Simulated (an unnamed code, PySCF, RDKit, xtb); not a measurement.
# CH2FOSe: a search for the lowest isomer

Given the formula CH2FOSe (odd number of electrons) and nothing else, which arrangement of the atoms is the most stable in the gas at 298.15 K, and what are its properties?

The funnel: GFN2-xTB relaxations, single points with a density functional, relaxations at PBE-D3(BJ)/def2-SVP, harmonic vibrations, and a last energy at a higher level. All values are calculated.

11 further runs of the same task are left out: 1 that didn't finish, 10 set aside as unsound or not needed.

**1. Candidates**

A program enumerates the bonding patterns with one Lewis structure each (two rings at most, one unusual centre or charged pair), with their diastereomers. O–O, O–halogen and N–halogen bonds and N–N–N chains are not drawn. That gives 24 candidates.

c015 O[Se][CH]F; c095 O/[SeH]=[C]/F; c220 O=[SeH][CH]F; c249 F[C@@H]1O[SeH]1; c252 [CH2][Se@](=O)F; c266 O[C](F)[SeH]; c342 [CH]=[Se@H](=O)F; c349 F[CH]O[SeH]; c380 [O][Se]CF; c390 O[C@H](F)[Se]; c398 O=C[SeH]F; c457 O[CH][Se]F; c555 [CH2]O[Se]F; c634 [CH]=[Se@](O)F; c674 O/[SeH]=[C]\F; c693 [O]C[Se]F; c726 FCO[Se]; c732 O/[C]=[SeH]/F; c789 [O][C@H](F)[SeH]; c801 [C]#[Se@H](O)F; c816 F[Se@@H]1[CH]O1; c859 O/[C]=[SeH]\F; c865 F[Se]1CO1; c874 O=C(F)[SeH2].

Candidates are built by distance geometry, with a force field where one applies, in up to four conformers (letters a to d). 16 starts with atoms placed at random are added, to find patterns that the rules miss.

**Question.** With final energies at CCSD(T)/def2-SVP + MP2/def2-TZVPP - MP2/def2-SVP, which structure will this search put lowest in free energy, and by what margin?

| quantity | value |
| --- | --- |
| lowest structure found | O[C@H](F)[Se], doublet, C1 |
| next finalist | FCO[Se], doublet, 9.7 kcal/mol higher in G |
| share at equilibrium, among the finalists | 100.0 % |
| harmonic wavenumbers, lowest and highest (PBE-D3(BJ)/def2-SVP) | 172 and 3609 cm⁻¹ |
| rotational constants, same geometry | 0.3183, 0.09593, 0.07772 cm⁻¹ |
| dipole moment (PBE0/def2-TZVPD) | 0.74 D |
| HOMO energy (highest over α and β) (PBE0/def2-TZVPD) | -7.09 eV |
| LUMO energy (lowest over α and β) (PBE0/def2-TZVPD) | -4.44 eV |
| lowest excitation (TD-B3LYP/def2-SVPD) | 0.18 eV (f = 0.000) |
| strongest of the states computed, same level | 4.27 eV (f = 0.010) |
| vertical ionisation energy (to the singlet cation) | 10.88 eV |
| vertical electron affinity | 2.40 eV |
| vertical quartet less doublet | +4.53 eV |

The lowest structure found is `O[C@H](F)[Se]`. Among the finalists first place is clear (9.7 kcal/mol); structures outside the list aren't covered. GFN2-xTB, HF/STO-3G, r2SCAN-D4/def2-SVP, PBE-D3(BJ)/def2-SVP, HF/def2-SVP and MP2/def2-SVP already put its bonding pattern lowest among the structures in one piece. A loose complex, c349b, lay +2.7 kcal/mol from the best structure in one piece at the screening level; it was neither relaxed nor ranked, and may be the true minimum. The stability test raises a flag; for an open shell a flag towards a general spinor solution can be the free rotation of the spin. Lowest found is not proven lowest: the search is finite, and each finalist counts with one conformer. Patterns outside the rules of the enumeration were met only by chance.
